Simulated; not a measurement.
# V2MoS6: what a guessed cell relaxes into, part 4 of 4

The task: take a trial cell of V2MoS6 to zero force and stress.

DFT PBE, scalar-relativistic, plane waves, PAW.

### 5 Changed: ecutwfc 14.7 Ry, xc rpbe

File input.yaml:

```yaml
crystal:
  lattice:
    - [3.1851920764, 0.0, 0.0]
    - [-1.5925960382, 2.7584572541, 0.0]
    - [0.0, 0.0, 20.219245286]
  atoms:
    - { symbol: V, position: [0.3333333333, 0.6666666667, 0.3335154452], spin: -0.61 }
    - { symbol: V, position: [0.6666666667, 0.3333333333, 0.6664818546], spin: 0.61 }
    - { symbol: Mo, position: [0.0, 0.0, 1.0000026613] }
    - { symbol: S, position: [0.0, 0.0, 0.739012796] }
    - { symbol: S, position: [0.3333333333, 0.6666666667, 0.0785267661] }
    - { symbol: S, position: [0.6666666667, 0.3333333333, 0.4060190421] }
    - { symbol: S, position: [0.0, 0.0, 0.2609846355] }
    - { symbol: S, position: [0.3333333333, 0.6666666667, 0.5939782474] }
    - { symbol: S, position: [0.6666666667, 0.3333333333, 0.921478552] }
basis:
  ecutwfc: "14.7 Ry"
kpoints:
  mp_grid: { grid: [12, 12, 2] }
hamiltonian:
  xc: rpbe
scf:
  occupations: { method: gaussian, width: 0.1 }
output:
  forces: true
  eigenvalues: true
  stress: true
magnetization:
  spin_polarized: true
```

On the command line:

```sh
dft run input.yaml --threads 1 --pin off --max-ram 2560MiB --backend cpu --events-out ev --progress --plain --runs-dir out
```

The program printed:

```text
Warning: basis.ecutwfc = 200.00368890801178 eV is below the records' recommended 420 eV, and the density's cutoff is lower with it unless basis.ecutrho_ratio is high enough to keep the records' density cutoff: compare with a run at a higher cutoff
Warning: RAYON_NUM_THREADS=1 ignored (pool sized by the plan → 1); use --threads N
Engine: dft, x86_64-unknown-linux-gnu
Pseudopotentials: kind: paw
Pseudopotential: V, paw, valence charge 13, recommended cutoff 420 eV (normal), V.paw
Pseudopotential: Mo, paw, valence charge 14, recommended cutoff 420 eV (normal), Mo.paw
Pseudopotential: S, paw, valence charge 6, recommended cutoff 420 eV (normal), S.paw
Functional definition: RPBE
  parameter kappa = 0.804
  parameter beta = 0.06672455060314922
  exchange = rpbe_x(kappa = kappa, mu = beta*pi^2/3)
  correlation = pbe_c(beta = beta)
Crystal: 9 atoms, lattice volume = 177.651 Å³
Basis set: ecut = 200.00368890801178 eV, 1163 PW (Γ), exchange–correlation on 30×30×192 points (8 copies of the dense FFT grid, shifted against one another)
Bands: 48, of which v1, the nominal top of the filled ones, is band 38 counted from 1 (37 counted from 0)
Symmetry: 6 space group operations
Space group: P3m1 (ITA 156), of the structure as read, at distance tolerance 5.6e-5 Å
k-points: 38 of 288 (time reversal used)
Non-local potential: V, projectors of the file, l = 0: 3, l = 1: 2, l = 2: 3, l = 3: 1
Non-local potential: Mo, projectors of the file, l = 0: 3, l = 1: 2, l = 2: 2, l = 3: 1
Non-local potential: S, projectors of the file, l = 0: 2, l = 1: 2, l = 2: 2
PAW form: soft (Blöchl's): semilocal exchange-correlation on the pseudo side does not see the compensation charge
PAW frozen core: V, regenerated for the run's functional, and the local potential with it (the file was generated under x = pbe(κ = 0.804, μ = 0.2195149727645171), c = pbe(β = 0.06672455060314922))
PAW frozen core: Mo, regenerated for the run's functional, and the local potential with it (the file was generated under x = pbe(κ = 0.804, μ = 0.2195149727645171), c = pbe(β = 0.06672455060314922))
PAW frozen core: S, regenerated for the run's functional, and the local potential with it (the file was generated under x = pbe(κ = 0.804, μ = 0.2195149727645171), c = pbe(β = 0.06672455060314922))
PAW one-centre angular grid: V, 590 points (default); XC on 64 Gauss nodes
PAW one-centre angular grid: Mo, 590 points (default); XC on 64 Gauss nodes
PAW one-centre angular grid: S, 110 points (default); XC on 64 Gauss nodes
Starting moments: Σ|m| = 1.22 μB on 2 of 9 sites
Initial wavefunctions: pseudopotential atomic-orbital guess
Functional: x = rpbe, c = pbe(β = 0.06672455060314922)
SCF iter   1: F=—  HF=-16227.707913 eV  |F-HF|=—  |Δ(HF+E_count)|=         —  Δρ=5.70e-2 (↑5.70e-2 ↓5.70e-2)  dr2=1.20e2  dr2_m=4.05e-1  M=0.000 μB ∫|m|=0.181 μB  β_m=0.30  ethr=3.10e-3  ⟨swp⟩=7.4  Hψ=14321  notcnv=0
Mixer restart at iter 1: flushing history
preconditioner: auto → Kerker (q_TF=auto, 2.368 Å⁻¹)  [metal: Δε(μ)=0.032 eV  Ē_g=8.098 eV  σ=0.100 eV  W_gap=0.17  n_scr=44 (ndim 8)  ℏωp=20.1 eV  f_vac=0.083  D(μ)=3.11/eV (n_scr^D=10)]
spin=Collinear: Kerker preconditioning applied to the charge; magnetization (m = ρ↑ − ρ↓) channel mixes plain (no charge-response kernel on spin).
SCF iter   2: F=—  HF=-16219.986972 eV  |F-HF|=—  |Δ(HF+E_count)|=    7.72e0  Δρ=3.07e-2 (↑3.07e-2 ↓3.06e-2)  dr2=4.80e1  dr2_m=1.61e-1  M=0.000 μB ∫|m|=0.237 μB  β_m=0.45  ethr=3.10e-3  ⟨swp⟩=2.9  Hψ=7633  notcnv=0  defer=274
SCF iter   3: F=—  HF=-16218.429490 eV  |F-HF|=—  |Δ(HF+E_count)|=    1.56e0  Δρ=1.56e-2 (↑1.56e-2 ↓1.56e-2)  dr2=7.27e0  dr2_m=1.61e-2  M=0.000 μB ∫|m|=0.238 μB  β_m=0.73  ethr=3.10e-3  ⟨swp⟩=3.3  Hψ=8425  notcnv=0  defer=256
SCF iter   4: F=—  HF=-16218.466635 eV  |F-HF|=—  |Δ(HF+E_count)|=   3.71e-2  Δρ=2.09e-2 (↑2.09e-2 ↓2.09e-2)  dr2=2.18e1  dr2_m=1.44e-4  M=0.000 μB ∫|m|=0.166 μB  β_m=0.66  ethr=3.10e-3  ⟨swp⟩=2.9  Hψ=7199  notcnv=0  defer=264  recentre
SCF iter   5: F=—  HF=-16217.126480 eV  |F-HF|=—  |Δ(HF+E_count)|=    1.34e0  Δρ=1.02e-2 (↑1.02e-2 ↓1.02e-2)  dr2=2.05e0  dr2_m=4.69e-4  M=0.000 μB ∫|m|=0.124 μB  β_m=0.70  ethr=3.10e-3  ⟨swp⟩=2.8  Hψ=5980  notcnv=0  defer=240
SCF iter   6: F=—  HF=-16217.500790 eV  |F-HF|=—  |Δ(HF+E_count)|=   3.74e-1  Δρ=3.88e-3 (↑3.88e-3 ↓3.88e-3)  dr2=1.74e-1  dr2_m=7.96e-4  M=0.000 μB ∫|m|=0.187 μB  β_m=0.85  ethr=2.70e-3  ⟨swp⟩=2.1  Hψ=4865  notcnv=0  defer=222
SCF iter   7: F=—  HF=-16217.589746 eV  |F-HF|=—  |Δ(HF+E_count)|=   8.90e-2  Δρ=4.13e-3 (↑4.13e-3 ↓4.13e-3)  dr2=4.41e-1  dr2_m=2.46e-3  M=0.000 μB ∫|m|=0.332 μB  β_m=0.85  ethr=2.29e-4  ⟨swp⟩=2.0  Hψ=6936  notcnv=0  defer=228
SCF iter   8: F=—  HF=-16217.585080 eV  |F-HF|=—  |Δ(HF+E_count)|=   4.67e-3  Δρ=1.05e-3 (↑1.05e-3 ↓1.05e-3)  dr2=1.02e-2  dr2_m=1.11e-3  M=0.000 μB ∫|m|=0.453 μB  β_m=0.92  ethr=2.29e-4  ⟨swp⟩=2.0  Hψ=5352  notcnv=0  defer=234
SCF iter   9: F=—  HF=-16217.589774 eV  |F-HF|=—  |Δ(HF+E_count)|=   4.69e-3  Δρ=9.95e-4 (↑9.94e-4 ↓9.95e-4)  dr2=2.23e-3  dr2_m=1.33e-3  M=0.000 μB ∫|m|=0.598 μB  β_m=0.96  ethr=1.35e-5  ⟨swp⟩=2.0  Hψ=5206  notcnv=0  defer=240
SCF iter  10: F=—  HF=-16217.590339 eV  |F-HF|=—  |Δ(HF+E_count)|=   5.65e-4  Δρ=6.77e-4 (↑6.77e-4 ↓6.76e-4)  dr2=3.59e-3  dr2_m=6.47e-4  M=0.000 μB ∫|m|=0.775 μB  β_m=0.98  ethr=2.93e-6  ⟨swp⟩=2.4  Hψ=6228  notcnv=0  defer=240
SCF iter  11: F=—  HF=-16217.590765 eV  |F-HF|=—  |Δ(HF+E_count)|=   4.26e-4  Δρ=4.50e-4 (↑4.49e-4 ↓4.50e-4)  dr2=1.88e-2  dr2_m=3.32e-6  M=0.000 μB ∫|m|=0.976 μB  β_m=0.99  ethr=2.93e-6  ⟨swp⟩=2.0  Hψ=6214  notcnv=0  defer=240  recentre
SCF iter  12: F=—  HF=-16217.590882 eV  |F-HF|=—  |Δ(HF+E_count)|=   1.17e-4  Δρ=3.19e-4 (↑3.19e-4 ↓3.17e-4)  dr2=5.21e-4  dr2_m=1.16e-4  M=0.000 μB ∫|m|=0.898 μB  β_m=0.90  ethr=2.93e-6  ⟨swp⟩=2.1  Hψ=5454  notcnv=0  defer=216
SCF iter  13: F=—  HF=-16217.590939 eV  |F-HF|=—  |Δ(HF+E_count)|=   5.73e-5  Δρ=1.69e-4 (↑1.68e-4 ↓1.69e-4)  dr2=9.19e-5  dr2_m=3.45e-5  M=0.000 μB ∫|m|=0.957 μB  β_m=0.95  ethr=6.85e-7  ⟨swp⟩=2.0  Hψ=5533  notcnv=0  defer=216
SCF iter  14: F=—  HF=-16217.590791 eV  |F-HF|=—  |Δ(HF+E_count)|=   1.48e-4  Δρ=2.87e-5 (↑2.87e-5 ↓2.83e-5)  dr2=8.58e-6  dr2_m=8.47e-7  M=0.000 μB ∫|m|=1.029 μB  β_m=0.97  ethr=1.21e-7  ⟨swp⟩=2.8  Hψ=6849  notcnv=0  defer=216
SCF iter  15: F=—  HF=-16217.590794 eV  |F-HF|=—  |Δ(HF+E_count)|=   2.40e-6  Δρ=9.18e-6 (↑8.51e-6 ↓9.18e-6)  dr2=1.02e-6  dr2_m=7.05e-8  M=0.000 μB ∫|m|=1.035 μB  β_m=0.99  ethr=1.13e-8  ⟨swp⟩=2.0  Hψ=5294  notcnv=0  defer=216
SCF iter  16: F=—  HF=-16217.590794 eV  |F-HF|=—  |Δ(HF+E_count)|=   4.40e-7  Δρ=5.06e-6 (↑5.06e-6 ↓4.72e-6)  dr2=1.22e-6  dr2_m=2.35e-9  M=0.000 μB ∫|m|=1.036 μB  β_m=0.99  ethr=1.34e-9  ⟨swp⟩=2.0  Hψ=5926  notcnv=0  defer=216
SCF iter  17: F=—  HF=-16217.590794 eV  |F-HF|=—  |Δ(HF+E_count)|=   7.47e-8  Δρ=1.69e-6 (↑1.46e-6 ↓1.69e-6)  dr2=3.17e-7  dr2_m=8.61e-10  M=0.000 μB ∫|m|=1.037 μB  β_m=1.00  ethr=1.34e-9  ⟨swp⟩=2.0  Hψ=4204  notcnv=0  defer=216
SCF iter  18: F=-16217.590794 eV  HF=-16217.590794 eV  |F-HF|=1.68e-8  |Δ(HF+E_count)|=   4.41e-9  Δρ=9.39e-7 (↑9.39e-7 ↓9.29e-7)  dr2=3.36e-8  dr2_m=5.03e-10  M=0.000 μB ∫|m|=1.037 μB  ethr=1.32e-10  ⟨swp⟩=9.1  Hψ=13864  notcnv=0
SCF 1 converged in 18 iterations: F = -16217.590794 eV  dr2 = 3.36e-8
SCF converged after 18 iterations
Magnetization: 0.0001 μB (38.0001 up, 37.9999 down)
Absolute magnetization: 1.0368 μB (∫|ρ↑−ρ↓|, with the PAW one-centre terms)
Spin contamination: 0.2900 ħ² per cell (⟨S²⟩ above its minimum at these occupations)
Per-site moments (μB) at R_I (Å): [(-0.3555949223851662, 0.970110059056678), (0.3557174417926496, 0.9701101126059505), (2.574712335560014e-7, 1.0021798972287659), (-0.0270451600673076, 0.9702522383605302), (-0.00038461501286731273, 1.0021798972287659), (0.026040061861752204, 0.970110059056678), (0.027038106752094462, 0.9702515535002443), (-0.02604637790163372, 0.9701101126059505), (0.00038473707169772926, 1.0021799217559446)]
Free energy (F): -16217.590794 eV
Harris-Foulkes:  -16217.590794 eV  (|F-HF|=1.68e-8)
Internal energy: -16217.558694 eV  (E = F + TS)
E sigma→0 (E₀):  -16217.574744 eV
Entropy (-TS):   -0.032100 eV (-3.567 meV/atom)
Fermi energy:    8.063083 eV
--- Per-component energies (eV) ---
  E_band       = -763.171897
  E_kinetic    = 1768.900935
  E_local      = -7479.920977  (includes V_loc(G=0)·N_el)
  E_nonlocal   = 218.894806
  E_hartree    = 3203.492294
  E_xc         = -1030.900794
  E_vxc        = -1086.873282  (∫ρ·V_xc dr)
  E_paw        = -9066.920361  (= ΣΔE_a)
  E_vpaw       = -591.168199  (= ΣTr[D̂ρ^β])
  E_aug_tail   = 0.007907  (compensation charges beyond the density's cutoff)
  E_ewald      = -3830.698309
  E_core_change = -0.414195  (= ΣΔE_core)
  E_smearing   = -0.032100  (= −TS)
  E_closure    = -0.000000  (closes the sum)
  Σ components = -16217.590794   (vs F -16217.590794, Δ=0.00e0)
--- Forces (eV/Å), atoms counted from 1 ---
  atom   1  V     -0.00000000    -0.00000000     0.01025990
  atom   2  V      0.00000000     0.00000000    -0.01025338
  atom   3  Mo    -0.00000000    -0.00000000     0.00001202
  atom   4  S      0.00000000    -0.00000000    -0.14176450
  atom   5  S      0.00000000     0.00000000     0.02353870
  atom   6  S      0.00000000    -0.00000000    -0.13382368
  atom   7  S      0.00000000     0.00000000     0.14177132
  atom   8  S     -0.00000000     0.00000000     0.13382958
  atom   9  S     -0.00000000    -0.00000000    -0.02356463
  max |Σ_I F_I| component: 5.32e-6 eV/Å
--- Stress (GPa, compression-positive) ---
       -0.620424       0.000000      -0.000000
        0.000000      -0.620424      -0.000000
       -0.000000      -0.000000       0.167612
  P = ⅓ Tr σ = -0.3577 GPa (-3.577 kbar)
--- Band table (eV; the first three rows and the last of 76) ---
  k-point 0 ↑: bands = ["-59.0051", "-58.6347", "-54.9445", "-32.1615", "-32.1615", "-32.0441", "-31.7999", "-31.7999", "-31.6282", "-28.4367", "-28.4300", "-28.4300", "-6.7293", "-6.2570", "-6.2345", "-5.5929", "-5.0672", "-5.0148", "1.6944", "2.6059", "2.7912", "4.2193", "4.2193", "5.0848", "5.1966", "5.1966", "5.3122", "5.3122", "5.7766", "6.4295", "7.1648", "7.1648", "7.1727", "7.7124", "7.7124", "7.8430", "7.8430", "8.0044", "8.1289", "8.1289", "8.4368", "8.5065", "8.5065", "8.5629", "8.5629", "11.2013", "11.2013", "11.3182"]
  k-point 1 ↑: bands = ["-59.0153", "-58.6437", "-54.9459", "-32.2066", "-32.2066", "-32.0413", "-31.8398", "-31.8398", "-31.6093", "-28.4560", "-28.4560", "-28.4304", "-6.7340", "-6.2626", "-6.2418", "-5.5954", "-5.0795", "-5.0091", "1.7055", "2.5842", "2.8183", "4.2040", "4.2040", "5.0229", "5.1711", "5.1711", "5.2892", "5.2892", "5.9917", "6.2299", "7.1160", "7.1160", "7.2567", "7.6424", "7.6424", "7.8431", "7.8431", "8.0449", "8.0845", "8.0845", "8.4624", "8.5065", "8.5065", "8.5632", "8.5632", "11.1936", "11.1936", "11.2860"]
  k-point 2 ↑: bands = ["-59.0074", "-58.6372", "-54.9428", "-32.1830", "-32.1829", "-32.0324", "-31.8217", "-31.8211", "-31.6178", "-28.4627", "-28.4478", "-28.4275", "-6.6217", "-6.1586", "-6.1320", "-5.5603", "-5.0224", "-4.9615", "1.8393", "2.7253", "2.9010", "3.8044", "4.2775", "4.8030", "4.9068", "5.2241", "5.3328", "5.4437", "6.1168", "6.4889", "6.6587", "6.7509", "7.1419", "7.2204", "7.4084", "7.4107", "7.6927", "7.8744", "8.1229", "8.2177", "8.2987", "8.7406", "8.7757", "8.8757", "8.9384", "10.8788", "10.9671", "11.0489"]
  k-point 37 ↓: bands = ["-58.9444", "-58.5743", "-54.9007", "-32.0769", "-32.0769", "-31.9763", "-31.7156", "-31.7149", "-31.5606", "-28.5749", "-28.5749", "-28.3385", "-4.6131", "-4.6126", "-3.9591", "-3.9401", "-3.9254", "-3.9075", "2.5026", "2.5028", "2.7011", "3.2925", "3.3015", "3.3359", "3.3588", "3.3861", "3.4458", "4.2139", "4.2146", "4.3710", "4.8393", "4.8491", "5.1789", "5.2142", "5.2359", "5.2723", "8.5996", "8.5997", "8.8258", "8.9279", "9.0335", "9.0375", "9.2873", "9.3900", "9.3912", "10.8548", "10.8570", "11.0027"]
```

Wall time 25 s (1 thread of Intel Xeon Platinum 8488C (Sapphire Rapids), shared host); peak memory 0.49 GiB.

```csv
run,ending,energy change,pressure (GPa),gap (eV),abs. moment (μB),force (eV/Å),cycles,time
step 4,converged,-,0.0,0.00,0.00,0.00,-,4.6 min
variant,converged,not comparable,-0.4,0.00,1.04,0.14,18,25 s
```

A change of functional puts the total energy on another scale; the pressure goes from 0.0 to -0.4 GPa, the absolute moment goes from 0.00 to 1.04 μB and the largest force goes from 0.00 to 0.14 eV/Å. The cutoff changed too. The cutoff is under what these potentials recommend, as the log warns, so basis error is mixed in.

### 6 Outcome

What follows sums up all 4 parts. Changes of volume or cell count from the first structure of part 1.

```
                              quantity                                                                        value
symmetry at the end (tolerance 0.05 Å)                                                  space group P-3m1 (No. 164)
                     conventional cell  a = 3.185 Å, b = 3.185 Å, c = 20.219 Å, α = 90.00°, β = 90.00°, γ = 120.00°
                                volume                                                                19.74 Å³/atom
              energy over the elements                                                                -0.79 eV/atom
                       gap on the mesh                                                                 none (metal)
```

In words: The space group P-3m1 (No. 164) is kept, and the volume per atom shrinks by 5.2 % from the first guess. It lies below the elements, which doesn't yet make it stable: competing phases were not computed in this session. No finished test with a distortion of lower symmetry is shown, so the end may be a saddle point. Layers here are held mostly by dispersion, which this level lacks, so their spacing and the stiffness across them are unreliable there. Other magnetic orders were not searched.
